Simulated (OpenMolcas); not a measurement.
# B: a chain of runs

Wanted: a series of 9 runs (ROHF/def2-TZVP, CASSCF(3,4)/def2-TZVP, CASPT2(3,4)/def2-TZVP, CASPT2[IPEA 0](3,4)/def2-TZVP, SC-NEVPT2(3,4)/def2-TZVP, PC-NEVPT2(3,4)/def2-TZVP, MC-PDFT[tPBE](3,4)/def2-TZVP, MC-PDFT[ftPBE](3,4)/def2-TZVP, and more) of B. 

The calculation is run with OpenMolcas 26.06.

52 further runs of the same task are left out: 52 set aside as unsound or not needed.

## (1) The energy at ROHF/def2-TZVP (run 1)

Contents of coord.xyz:

```xyz
1

B      0.000000     0.000000     0.000000
```

Contents of step1.input:

```
&gateway
baslib=$CurrDir
coord=coord.xyz
basis=def2-TZVP
group=NoSym
&seward
&scf
uhf
spin=2
prorbitals=1 1
&rasscf
fileorb=$Project.UnaOrb
spin=2
nactel=1 0 0
inactive=2
ras2=1
outorbitals=Canonical
orblisting=NoCore
```

The basis set def2-TZVP is read from a file made from the Basis Set Exchange's data (not shown).

The run is started by

```console
$ export MOLCAS_MEM=1860
$ pymolcas step1.input > step1.log
```

Standard output:

```text
--- Start Module: gateway ---
[...]
--- Stop Module: gateway /rc=_RC_ALL_IS_WELL_ ---
[...]
      Basis functions           31
[...]
--- Start Module: scf ---
[...]
       Convergence after   8 Iterations
[...]
::    Total SCF energy                                -24.5323327659
[...]
      Total spin, S                                     0.5053399173
[...]
--- Stop Module: scf /rc=_RC_ALL_IS_WELL_ ---
--- Start Module: rasscf ---
[...]
      Number of active orbitals                  1
[...]
      Spin quantum number                      0.5
[...]
      Active orbitals                            1
[...]
      Number of CSFs                             1
[...]
      Number of root(s) required                 1
[...]
      Convergence after  8 iterations
[...]
      printout of CI-coefficients larger than  0.05 for root  1
      energy=     -24.528390
      conf/sym  1     Coeff  Weight
             1  u   1.00000 1.00000
      Natural orbitals and occupation numbers for root  1
      sym 1:   1.000000
      ************************************************************************************************************************
      *                                                    Final results                                                     *
[...]
::    RASSCF root number  1 Total energy:    -24.52839039
[...]
      Total electronic charge=    5.000000
      Total            charge=   -0.000000
[...]
      Dipole Moment (debye):
      Origin of the operator (angstrom)=    0.0000    0.0000    0.0000
                   X= -2.4528E-14               Y= -4.7404E-16               Z= -3.4604E-16           Total=  2.4535E-14
      Quadrupole Moment (debye*angstrom):
[...]
--- Stop Module: rasscf /rc=_RC_ALL_IS_WELL_ ---
[...]
```

Run time: 2.4 s. Hardware: 1 thread of Arm Neoverse V1, shared host; peak memory 0.37 GiB.

## (2) The B atom: a single-point energy at CASSCF(3,4)/def2-TZVP (run 2)

coord.xyz is that of step 1.

Contents of step2.input:

```
&gateway
 baslib=$CurrDir
 coord=coord.xyz
 basis=def2-TZVP
 group=NoSym

&seward

&rasscf
 fileorb=$CurrDir/step1.RasOrb
 spin=2
 nactel=3 0 0
 inactive=1
 ras2=4
 orblisting=NoCore
```

The basis set def2-TZVP is read from a file made from the Basis Set Exchange's data (not shown).

Run the same way, it converges to -24.56260 Eh (log not shown).

Runs 3 to 4 aren't shown in full; the table further down has their settings and results.

## (3) The B atom: the energy at SC-NEVPT2(3,4)/def2-TZVP (run 5)

coord.xyz is that of step 2.

Contents of step5.input:

```
>>> EXPORT MOLCAS_PRINT=2

&GATEWAY
  BasLib=$CurrDir
  Coord=coord.xyz
  Basis=def2-TZVP
  Group=NoSym

&SEWARD

&RASSCF
  FileOrb=$CurrDir/step2.RasOrb
  Spin=2
  Nactel=3 0 0
  Inactive=1
  Ras2=4
  OrbListing=NoCore

&CASPT2
  SC-NEVPT2
  Frozen=1
```

The basis set def2-TZVP is read from a file made from the Basis Set Exchange's data (not shown).

The run is started by

```console
$ export MOLCAS_MEM=1860
$ pymolcas step5.input > step5.log
```

Standard output:

```text
--- Start Module: gateway ---
[...]
--- Stop Module: gateway /rc=_RC_ALL_IS_WELL_ ---
[...]
      Basis functions           31
[...]
--- Start Module: rasscf ---
[...]
      Number of active orbitals                  4
[...]
      Spin quantum number                      0.5
[...]
      Active orbitals                            4
[...]
      Number of CSFs                            20
[...]
      Number of root(s) required                 1
[...]
      Convergence after  4 iterations
[...]
      printout of CI-coefficients larger than  0.05 for root  1
      energy=     -24.562603
      conf/sym  1111     Coeff  Weight
             1  2u00  -0.97195 0.94468
            15  0u20  -0.16631 0.02766
            18  0u02  -0.16631 0.02766
      Natural orbitals and occupation numbers for root  1
      sym 1:   1.889368   1.000000   0.055316   0.055316
      ************************************************************************************************************************
      *                                                    Final results                                                     *
[...]
::    RASSCF root number  1 Total energy:    -24.56260344
[...]
      Total electronic charge=    5.000000
      Total            charge=   -0.000000
[...]
      Dipole Moment (debye):
      Origin of the operator (angstrom)=    0.0000    0.0000    0.0000
                   X= -2.6411E-14               Y= -1.0651E-14               Z= -1.5570E-14           Total=  3.2456E-14
      Quadrupole Moment (debye*angstrom):
[...]
--- Stop Module: rasscf /rc=_RC_ALL_IS_WELL_ ---
--- Start Module: caspt2 ---
[...]
      E2 (Variational):          -0.0270505842
[...]
      E2 (Variational):          -0.0269617863
      Total energy:             -24.5895652264
[...]
      Reference weight:           0.98472
[...]
::    SC-NEVPT2 Root  1     Total energy:    -24.58956523
[...]
```

Wall time 1.8 s (1 thread of Arm Neoverse V1, shared host); peak memory 0.37 GiB.

Runs 6 to 8 aren't shown in full; the table further down has their settings and results.

## (4) The B atom: the energy at MRCI(3,4)/def2-TZVP (run 9)

coord.xyz is that of step 3.

Contents of step9.input:

```
* B MRCI
>>> EXPORT MOLCAS_PRINT=2

&GATEWAY
 BasLib=$CurrDir
 Coord=coord.xyz
 Basis=def2-TZVP
 Group=NoSym

&SEWARD

&RASSCF
 FileOrb=$CurrDir/step2.RasOrb
 Spin=2
 Nactel=3 0 0
 Inactive=1
 Ras2=4
 OrbListing=NoCore

&MOTRA
 LumOrb
 Frozen=1

&GUGA
 Electrons=3
 Spin=2
 Inactive=0
 Active=4
 CIAll=1

&MRCI
 SDCI
```

The basis set def2-TZVP is read from a file made from the Basis Set Exchange's data (not shown).

Run the same way, it converges to -24.59829 Eh (log not shown).

## (5) All runs side by side

```
run                          level   active rule  inactive  energy (Eh)  dipole moment (D) of the reference  wall time
  1                 ROHF/def2-TZVP             –         –   -24.528390                                0.00      2.4 s
  2          CASSCF(3,4)/def2-TZVP  full valence         1   -24.562603                                0.00      1.9 s
  3          CASPT2(3,4)/def2-TZVP  full valence         1   -24.589407                                0.00      1.9 s
  4  CASPT2[IPEA 0](3,4)/def2-TZVP  full valence         1   -24.593466                                0.00      1.9 s
  5       SC-NEVPT2(3,4)/def2-TZVP  full valence         1   -24.589565                                0.00      1.8 s
  6       PC-NEVPT2(3,4)/def2-TZVP  full valence         1   -24.589654                                0.00      1.8 s
  7   MC-PDFT[tPBE](3,4)/def2-TZVP  full valence         1   -24.612463                                0.00        2 s
  8  MC-PDFT[ftPBE](3,4)/def2-TZVP  full valence         1   -24.622340                                0.00        2 s
  9            MRCI(3,4)/def2-TZVP  full valence         1   -24.598293                                0.00        2 s
```

## (6) Results

```
                                     quantity         value
                  B atom, run 9: total energy  -24.59829 Eh
B atom, run 9: dipole moment (CASSCF density)        0.00 D
```

In words: Below the ROHF energy at the same shape and in the same basis (def2-TZVP): CASSCF(3,4) -34.2 mEh; CASPT2(3,4) -61.0 mEh; CASPT2[IPEA 0](3,4) -65.1 mEh; SC-NEVPT2(3,4) -61.2 mEh; PC-NEVPT2(3,4) -61.3 mEh; MRCI(3,4) -69.9 mEh. Active-space methods hold only the correlation inside their space unless a perturbation or CI step follows. All runs together took 18 s, the longest 2.4 s.
